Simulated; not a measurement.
# Al2InN3: one candidate of a structure search, part 4 of 4

Where does this trial cell of Al2InN3 go when cell and atoms are let free?

DFT PBE, scalar-relativistic, plane waves, PAW.

## Step 6: The same system, input altered

The input, input.yaml:

```yaml
crystal:
  lattice:
    - [-1.5377911179, 1.5377911179, 6.4763611115]
    - [1.5377911179, -1.5377911179, 6.4763611115]
    - [1.5377911179, 1.5377911179, -6.4763611115]
  atoms:
    - { symbol: Al, position: [0.8269489036, 0.8269489036, 0.0] }
    - { symbol: Al, position: [0.1730510964, 0.1730510964, 0.0] }
    - { symbol: In, position: [0.5, 0.5, 0.0] }
    - { symbol: "N", position: [0.0, 0.0, 0.0] }
    - { symbol: "N", position: [0.3241652776, 0.3241652776, 0.0] }
    - { symbol: "N", position: [0.6758347224, 0.6758347224, 0.0] }
basis:
  ecutwfc: 420
kpoints:
  mp_grid: { grid: [12, 12, 12] }
hamiltonian:
  xc: pbe
scf:
  occupations: { method: gaussian, width: 0.02 }
  max_iter: 5
output:
  forces: true
  eigenvalues: true
  stress: true
```

Run with:

```sh
$ dft run input.yaml --threads 1 --pin off --max-ram 2560MiB --backend cpu --events-out ev --progress --plain --runs-dir out
```

Standard output:

```text
Warning: RAYON_NUM_THREADS=1 ignored (pool sized by the plan → 1); use --threads N
basis.fft_grid_basis auto: the FFT boxes are laid along the combinations [[1, 0, 1], [0, 1, 1], [0, 0, 1]] of the cell's own vectors, 3.076, 3.076 and 6.832 Å long. The dense box has 24×24×48 points. Along the cell's own vectors, as sized, it would have 48×48×48, 4.00 times as many. Of the 16 symmetry operations that the crystal satisfies within crystal.symmetry.tolerance (time reversal apart; of a slab, those that keep its plane) the dense box along the cell's own vectors carries 16, and the one as laid loses 12 of those. basis.fft_grid_basis: typed keeps the cell's own vectors: state it where this run's energies or levels are differenced outside the engine with another run's, or held beside a run that keeps those vectors.
Engine: dft, aarch64-unknown-linux-gnu
Pseudopotentials: kind: paw
Pseudopotential: Al, paw, valence charge 3, recommended cutoff 420 eV (normal), Al.paw
Pseudopotential: In, paw, valence charge 13, recommended cutoff 420 eV (normal), In.paw
Pseudopotential: N, paw, valence charge 5, recommended cutoff 420 eV (normal), N.paw
Functional definition: PBE
  parameter kappa = 0.804
  parameter beta = 0.06672455060314922
  exchange = pbe_x(kappa = kappa, mu = beta*pi^2/3)
  correlation = pbe_c(beta = beta)
Crystal: 6 atoms, lattice volume = 61.261 Å³
Basis set: ecut = 420 eV, 1225 PW (Γ), FFT grids on a1+a3, a2+a3, a3, exchange–correlation on 48×48×96 points (8 copies of the dense FFT grid, shifted against one another)
Bands: 23, of which v1, the nominal top of the filled ones, is band 17 counted from 1 (16 counted from 0)
Symmetry: 16 space group operations
Space group: I4/mmm (ITA 139), of the structure as read, at distance tolerance 3.9e-5 Å
k-points: 163 of 1728
Non-local potential: Al, projectors of the file, l = 0: 2, l = 1: 2, l = 2: 1
Non-local potential: In, projectors of the file, l = 0: 2, l = 1: 2, l = 2: 2, l = 3: 2
Non-local potential: N, projectors of the file, l = 0: 2, l = 1: 2, l = 2: 1
PAW form: soft (Blöchl's): semilocal exchange-correlation on the pseudo side does not see the compensation charge
PAW one-centre angular grid: Al, 110 points (default); XC on 64 Gauss nodes
PAW one-centre angular grid: In, 590 points (default); XC on 64 Gauss nodes
PAW one-centre angular grid: N, 110 points (default); XC on 64 Gauss nodes
Initial density: superposition of atomic densities (neutral atoms: chi_scale 0, normalization atom), corrected by the library's trained network
Initial wavefunctions: pseudopotential atomic-orbital guess
Functional: x = pbe(κ = 0.804, μ = 0.2195149727645171), c = pbe(β = 0.06672455060314922)
SCF iter   1: F=—  HF=-7827.644652 eV  |F-HF|=—  |Δ(HF+E_count)|=         —  Δρ=2.62e-3  dr2=1.66e-2  ethr=1.77e-3  ⟨swp⟩=6.9  Hψ=20145  notcnv=0
preconditioner: auto → none  [insulator: Δε(μ)=2.084 eV  Ē_g=14.742 eV  σ=0.020 eV  W_gap=1.00  n_scr=12 (ndim 8)  ℏωp=27.7 eV  f_vac=0.000  D(μ)=0.00/eV (n_scr^D=0)  ε∞_Penn≈4.5]
SCF iter   2: F=—  HF=-7827.640678 eV  |F-HF|=—  |Δ(HF+E_count)|=   3.97e-3  Δρ=1.18e-3  dr2=9.12e-4  ethr=4.88e-5  ⟨swp⟩=2.8  Hψ=6613  notcnv=0  defer=245
SCF iter   3: F=—  HF=-7827.640570 eV  |F-HF|=—  |Δ(HF+E_count)|=   1.08e-4  Δρ=5.27e-4  dr2=1.17e-4  ethr=2.68e-6  ⟨swp⟩=4.4  Hψ=19256  notcnv=0
automatic band count: iteration 3 solves 22 bands in place of 23: the levels show a gap, and the empty bands left out lie too high to hold charge; the band table lists the bands solved (type scf.n_extra_bands for more)
SCF iter   4: F=—  HF=-7827.640571 eV  |F-HF|=—  |Δ(HF+E_count)|=   1.41e-6  Δρ=8.64e-5  dr2=2.33e-6  ethr=3.44e-7  ⟨swp⟩=3.2  Hψ=14002  notcnv=0
SCF iter   5: F=—  HF=-7827.640419 eV  |F-HF|=—  |Δ(HF+E_count)|=   1.52e-4  Δρ=1.52e-5  dr2=9.06e-8  ethr=2.94e-10  ⟨swp⟩=7.6  Hψ=28326  notcnv=0
automatic band count: iteration 5 solves 23 bands in place of 22: the SCF can't look for a level among the bands left out, or has no iteration left to take one in, so it keeps every band
Error: did not converge after 5 iterations: delta_e = 1.52e-4 (threshold 1.00e-4), under the density mixer `msr1`, which `scf.mixing.algorithm: auto` chose by the deck's other keys (type `scf.mixing.algorithm: msr1` to keep it); raise `scf.max_iter`, which need not help a stalled SCF, or adjust the mixing (`scf.mixing`) or, under a smearing, its width (`scf.occupations.width`, in either direction: another width is another result); this SCF holds its density and magnetisation to the symmetry operations that it keeps, and cannot end on a state that breaks one of them: if the state sought breaks one, re-run with `crystal.symmetry.detect: false`, without `crystal.symmetry.time_reversal: true`, on a non-collinear deck whose state breaks time reversal, with `crystal.symmetry.time_reversal: false` beside it (there exact exchange or a DFT+U term alone can polarise the run; a magnetic state wants starting moments), where the deck allows it (that run may end on another state, and need not converge either); this run sums exchange and correlation on more points than the dense box has (`basis.xc_grid`), where a deck that converges on the dense box may not converge: try another level (where the key is left out runs that use forces, runs that use the stress, dielectric runs by a finite field, finite-displacement phonons, runs of phonons.displacement_patterns under a GGA or a meta-GGA, phonons by method: dfpt, dielectric runs by the response, runs on support functions, runs on PAW files under a meta-GGA or a hybrid on one, runs at kind: all_electron or under a hybrid on a GGA, runs under a text's formulas of a gradient, and runs on PAW files that evaluate rPW86 or Becke's exchange or LYP's correlation can take a finer level, which can go by the root key accuracy; a number is taken as typed), or, where it is served, `1`, the dense box, on which forces and the stress change with where the atoms sit on the grid; a lower level also moves a field's Born charges, by the response (dielectric, § Limitations, in the input reference) or by a finite field; under a meta-GGA, try another mixer (`scf.mixing.algorithm: anderson` or `broyden`); mind that the stability of the state on which such a run converges can go unchecked at the default of `scf.lower_state_search`; see `basis.xc_grid`, Limitations — the other mixer that `auto` picks from is left to try (`scf.mixing.algorithm: broyden`); it can need more iterations, either can converge an SCF that the other leaves open, and the two can end on different states; the input reference at `scf.mixing.algorithm` says more, and from which start to try it
```

It took 12 s on 1 thread of Arm Neoverse V2, shared host; peak memory 0.42 GiB.

Convergence of the two runs. The quantity is the density residual dr2, in eV.

| cycle | this run | step 5 |
| --- | --- | --- |
| 1 | 0.0166 | 0.0167 |
| 2 | 9.1e-4 | 9.3e-4 |
| 3 | 1.2e-4 | 1.2e-4 |
| 4 | 2.3e-6 | 2.5e-6 |
| 5 | 9.1e-8 | 8.9e-8 |
| 6 | - | 3.3e-9 |

## Step 7: Diagnosis

After 5 cycles the loop was ended unconverged. The test that failed last is that of the delta e, at 1.5e-4. This residual alone is not the whole test: the loop closes only when its other checks (energy change, further residuals) pass in the same cycle. Its last energy is not a result.

The suspect setting: scf.max_iter is 5. The run was allowed too few self-consistency cycles to reach its threshold.

What to do: delete scf.max_iter (the default then holds).

## Step 8: Results

This closing draws on all 4 parts. Changes of volume or cell count from the first structure of part 1.

| quantity | value |
| --- | --- |
| symmetry at the end (tolerance 0.02 Å) | space group I4/mmm (No. 139) |
| conventional cell | a = 3.076 Å, b = 3.076 Å, c = 12.953 Å, α = 90.00°, β = 90.00°, γ = 90.00° |
| volume | 10.21 Å³/atom |
| energy over the elements (uncorrected; H, N, O, F and Cl as molecules) | -0.46 eV/atom |
| gap on the mesh | 2.01 eV |

What this shows: The space group I4/mmm (No. 139) is kept, and the volume per atom shrinks by 30.1 % from the first guess. It lies below the elements, which doesn't yet make it stable: competing phases were not computed in this session. No finished test with a distortion of lower symmetry is shown, so the end may be a saddle point. Other magnetic orders were not searched.
